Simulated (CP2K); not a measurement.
**CH3BClFO (methoxychlorofluoroborane) at BLYP-D3(BJ)/DZVP-MOLOPT-SR-GTH (core potential)**

Aim: the vertical singlet–triplet gap of CH3BClFO (methoxychlorofluoroborane) at BLYP-D3(BJ)/DZVP-MOLOPT-SR-GTH (core potential), from 2 runs. 

The results are computed with CP2K 2026.2.

4 further runs of the same task are left out: 2 that didn't finish, 2 set aside as unsound or not needed.

## (1) The molecule

CH3BClFO has 8 atoms, charge 0, and is taken as a singlet. SMILES: `COB(F)Cl`. The shape is that of a PBE0-D4/def2-TZVP optimisation. This is one conformer, not always the lowest.

Bond lengths: C1–O2 1.414 Å, O2–B3 1.333 Å, B3–F4 1.320 Å, B3–Cl5 1.765 Å, C1–H6 1.091 Å, C1–H7 1.090 Å, C1–H8 1.091 Å. Angles: C1–O2–B3 126.0°, O2–B3–F4 118.3°, O2–B3–Cl5 124.1°, F4–B3–Cl5 117.7°, O2–C1–H6 108.6°, O2–C1–H7 108.2°, O2–C1–H8 111.7°, H6–C1–H7 109.1°, H6–C1–H8 109.5°, H7–C1–H8 109.7°.

## (2) A single-point energy at BLYP-D3(BJ)/DZVP-MOLOPT-SR-GTH (core potential)

File run.inp:

```
&GLOBAL
  PROJECT run
  RUN_TYPE ENERGY
  PRINT_LEVEL MEDIUM
&END GLOBAL
&FORCE_EVAL
  METHOD QUICKSTEP
  &DFT
    BASIS_SET_FILE_NAME BASIS_MOLOPT
    POTENTIAL_FILE_NAME GTH_POTENTIALS
    CHARGE 0
    MULTIPLICITY 1
    &QS
      METHOD GPW
      EPS_DEFAULT 1.0E-10
    &END QS
    &MGRID
      CUTOFF 400
      REL_CUTOFF 50
      NGRIDS 4
    &END MGRID
    &POISSON
      PERIODIC NONE
      POISSON_SOLVER MULTIPOLE
    &END POISSON
    &SCF
      SCF_GUESS ATOMIC
      EPS_SCF 1.0E-06
      MAX_SCF 30
      &OT ON
        MINIMIZER DIIS
        PRECONDITIONER FULL_SINGLE_INVERSE
      &END OT
      &OUTER_SCF
        EPS_SCF 1.0E-06
        MAX_SCF 8
      &END OUTER_SCF
    &END SCF
    &XC
      &XC_FUNCTIONAL BLYP
      &END XC_FUNCTIONAL
      &VDW_POTENTIAL
        POTENTIAL_TYPE PAIR_POTENTIAL
        &PAIR_POTENTIAL
          TYPE DFTD3(BJ)
          PARAMETER_FILE_NAME dftd3.dat
          REFERENCE_FUNCTIONAL BLYP
          R_CUTOFF 15
        &END PAIR_POTENTIAL
      &END VDW_POTENTIAL
    &END XC
    &PRINT
      &MOMENTS
        PERIODIC F
        REFERENCE COM
        MAX_MOMENT 1
      &END MOMENTS
      &MO_CUBES
        NLUMO 1
        NHOMO -1
        WRITE_CUBE F
      &END MO_CUBES
      &HIRSHFELD OFF
      &END HIRSHFELD
    &END PRINT
  &END DFT
  &SUBSYS
    &CELL
      ABC [angstrom] 10.2 10.1 10.7
      PERIODIC NONE
    &END CELL
    &COORD
      C      5.645000     4.178200     6.409150
      O      4.860700     3.939100     5.257050
      B      4.200600     4.858500     4.553150
      F      3.516400     4.463700     3.495750
      Cl     4.181200     6.579200     4.946050
      H      6.683600     3.934800     6.180550
      H      5.291900     3.520800     7.204250
      H      5.576700     5.217300     6.734550
    &END COORD
    &KIND C
      BASIS_SET DZVP-MOLOPT-SR-GTH-q4
      POTENTIAL GTH-BLYP-q4
    &END KIND
    &KIND O
      BASIS_SET DZVP-MOLOPT-SR-GTH-q6
      POTENTIAL GTH-BLYP-q6
    &END KIND
    &KIND B
      BASIS_SET DZVP-MOLOPT-SR-GTH-q3
      POTENTIAL GTH-BLYP-q3
    &END KIND
    &KIND F
      BASIS_SET DZVP-MOLOPT-SR-GTH-q7
      POTENTIAL GTH-BLYP-q7
    &END KIND
    &KIND Cl
      BASIS_SET DZVP-MOLOPT-SR-GTH-q7
      POTENTIAL GTH-BLYP-q7
    &END KIND
    &KIND H
      BASIS_SET DZVP-MOLOPT-SR-GTH-q1
      POTENTIAL GTH-BLYP-q1
    &END KIND
  &END SUBSYS
&END FORCE_EVAL
```

The run is started by

```sh
$ OMP_NUM_THREADS=1 cp2k.psmp run.inp > run.out
```

What it wrote:

```text
CP2K| version string:                                       CP2K version 2026.2
[...]
 GLOBAL| Method name                                                        CP2K
[...]
 GLOBAL| Run type                                                         ENERGY
[...]
 DFT| Spin restricted Kohn-Sham (RKS) calculation                            RKS
 DFT| Multiplicity                                                             1
[...]
 DFT| Charge                                                                   0
[...]
 FUNCTIONAL| BECKE88:
 FUNCTIONAL| LYP:
[...]
 QS| Method:                                                                 GPW
[...]
 QS| Density cutoff [a.u.]:                                                200.0
[...]
 QS| Relative density cutoff [a.u.]:                                        25.0
[...]
                             - Atoms:                                          8
[...]
                             - Spherical basis functions:                     80
[...]
 Number of electrons:                                                         30
[...]
     1 OT DIIS     0.80E-01    1.1     0.13868832       -62.9104709364 -6.29E+01
[...]
     3 OT DIIS     0.80E-01    1.2     0.00000055       -65.5835325153 -5.39E-10
  *** SCF run converged in     3 steps ***
[...]
  Overlap energy of the core charge distribution:               0.00000411519419
  Self energy of the core charge distribution:               -163.64277908671477
  Core Hamiltonian energy:                                     45.81804289561799
  Hartree energy:                                              67.20358382008004
  Exchange-correlation energy:                                -14.95122263937238
  Dispersion energy:                                           -0.01116162015382
  Total energy:                                               -65.58353251534876
[...]
                     Mulliken Population Analysis
 #  Atom  Element  Kind  Atomic population                           Net charge
       1     C        1          4.096149                             -0.096149
       2     O        2          6.079546                             -0.079546
       3     B        3          2.738668                              0.261332
       4     F        4          7.182111                             -0.182111
       5     Cl       5          7.126704                             -0.126704
       6     H        6          0.922893                              0.077107
       7     H        6          0.923215                              0.076785
       8     H        6          0.930713                              0.069287
 # Total charge                             30.000000                 -0.000000
[...]
  Dipole moment [Debye]
    X=  0.1400723E+01 Y= -0.1324750E+00 Z=  0.1915590E+01  Total=      2.3767751
[...]
 HOMO - LUMO gap [eV] :    7.361225
 ENERGY| Total FORCE_EVAL ( QS ) energy [hartree]            -65.583532515348764
[...]
```

It took 41 s on 1 thread of Arm Neoverse V1, shared host; peak memory 0.88 GiB.

## (3) The triplet

run.inp, as its differences from that of step 2:

```diff
@@ -11,3 +11,4 @@
     CHARGE 0
-    MULTIPLICITY 1
+    MULTIPLICITY 3
+    LSD T
     &QS
@@ -16,2 +17,3 @@
     &END QS
+    # real-space grids
     &MGRID
@@ -27,13 +29,14 @@
       SCF_GUESS ATOMIC
-      EPS_SCF 1.0E-06
-      MAX_SCF 30
+      EPS_SCF 1.0E-05
+      MAX_SCF 40
       &OT ON
         MINIMIZER DIIS
-        PRECONDITIONER FULL_SINGLE_INVERSE
+        PRECONDITIONER FULL_ALL
       &END OT
       &OUTER_SCF
-        EPS_SCF 1.0E-06
-        MAX_SCF 8
+        EPS_SCF 1.0E-05
+        MAX_SCF 2
       &END OUTER_SCF
     &END SCF
+    # functional
     &XC
@@ -51,2 +54,3 @@
     &END XC
+    # extra output
     &PRINT
@@ -58,3 +62,3 @@
       &MO_CUBES
-        NLUMO 1
+        NLUMO 2
         NHOMO -1
@@ -72,11 +76,15 @@
     &COORD
-      C      5.645000     4.178200     6.409150
-      O      4.860700     3.939100     5.257050
-      B      4.200600     4.858500     4.553150
-      F      3.516400     4.463700     3.495750
-      Cl     4.181200     6.579200     4.946050
-      H      6.683600     3.934800     6.180550
-      H      5.291900     3.520800     7.204250
-      H      5.576700     5.217300     6.734550
+      C      0.662000    -0.415400     0.804600
+      O     -0.122300    -0.654500    -0.347500
+      B     -0.782400     0.264900    -1.051400
+      F     -1.466600    -0.129900    -2.108800
+      Cl    -0.801800     1.985600    -0.658500
+      H      1.700600    -0.658800     0.576000
+      H      0.308900    -1.072800     1.599700
+      H      0.593700     0.623700     1.130000
     &END COORD
+    &TOPOLOGY
+      &CENTER_COORDINATES
+      &END CENTER_COORDINATES
+    &END TOPOLOGY
     &KIND C
```

The run is started by

```sh
$ OMP_NUM_THREADS=1 cp2k.psmp -i run.inp -o run.out
```

What it wrote, cut to the lines that bear on the results:

```text
CP2K| version string:                                       CP2K version 2026.2
[...]
 GLOBAL| Method name                                                        CP2K
[...]
 GLOBAL| Run type                                                         ENERGY
[...]
 DFT| Spin unrestricted (spin-polarized) Kohn-Sham calculation               UKS
 DFT| Multiplicity                                                             3
[...]
 DFT| Charge                                                                   0
[...]
 FUNCTIONAL| BECKE88:
 FUNCTIONAL| LYP:
[...]
 QS| Method:                                                                 GPW
[...]
 QS| Density cutoff [a.u.]:                                                200.0
[...]
 QS| Relative density cutoff [a.u.]:                                        25.0
[...]
                             - Atoms:                                          8
[...]
                             - Spherical basis functions:                     80
[...]
 Number of electrons:                                                         16
[...]
     1 OT DIIS     0.15E+00    2.2     0.08651916       -63.0150304779 -6.30E+01
[...]
    14 OT DIIS     0.15E+00    2.5     0.00000742       -65.3240369649 -8.30E-08
  *** SCF run converged in    14 steps ***
[...]
  Overlap energy of the core charge distribution:               0.00000411519419
  Self energy of the core charge distribution:               -163.64277908671477
  Core Hamiltonian energy:                                     46.06747223706800
  Hartree energy:                                              67.19671538547706
  Exchange-correlation energy:                                -14.93428799580926
  Dispersion energy:                                           -0.01116162015382
  Total energy:                                               -65.32403696493861
[...]
                     Mulliken Population Analysis
 #  Atom  Element  Kind  Atomic population (alpha,beta) Net charge  Spin moment
       1     C        1         2.029137     2.016909    -0.046046     0.012228
       2     O        2         3.212588     2.696669     0.090743     0.515918
       3     B        3         1.970851     1.114802    -0.085653     0.856050
[...]
  Dipole moment [Debye]
    X=  0.2815056E+01 Y= -0.2776309E+00 Z=  0.3861518E+01  Total=      4.7867469
[...]
 HOMO - LUMO gap [eV] :    0.162875
 ENERGY| Total FORCE_EVAL ( QS ) energy [hartree]            -65.324036964938614
[...]
```

Run time: 2.3 min. Hardware: 1 thread of Arm Neoverse V1, shared host; peak memory 1.1 GiB.

## (4) Results

At BLYP-D3(BJ)/DZVP-MOLOPT-SR-GTH (core potential):

```
                                        quantity          value
                           singlet: total energy   -65.58353 Eh
                          singlet: dipole moment         2.38 D
                            singlet: HOMO energy       -7.59 eV
                            singlet: LUMO energy       -0.23 eV
                          singlet: HOMO–LUMO gap        7.36 eV
                      singlet: dispersion energy  -29.30 kJ/mol
                           triplet: total energy   -65.32404 Eh
                          triplet: dipole moment         4.79 D
     triplet: HOMO energy (highest over α and β)       -0.57 eV
                      triplet: dispersion energy  -29.30 kJ/mol
                                   triplet: ⟨S²⟩          2.005
vertical energy of the triplet above the singlet       7.061 eV
```

In words: At this shape the triplet lies 7.06 eV (681 kJ/mol) above the singlet.
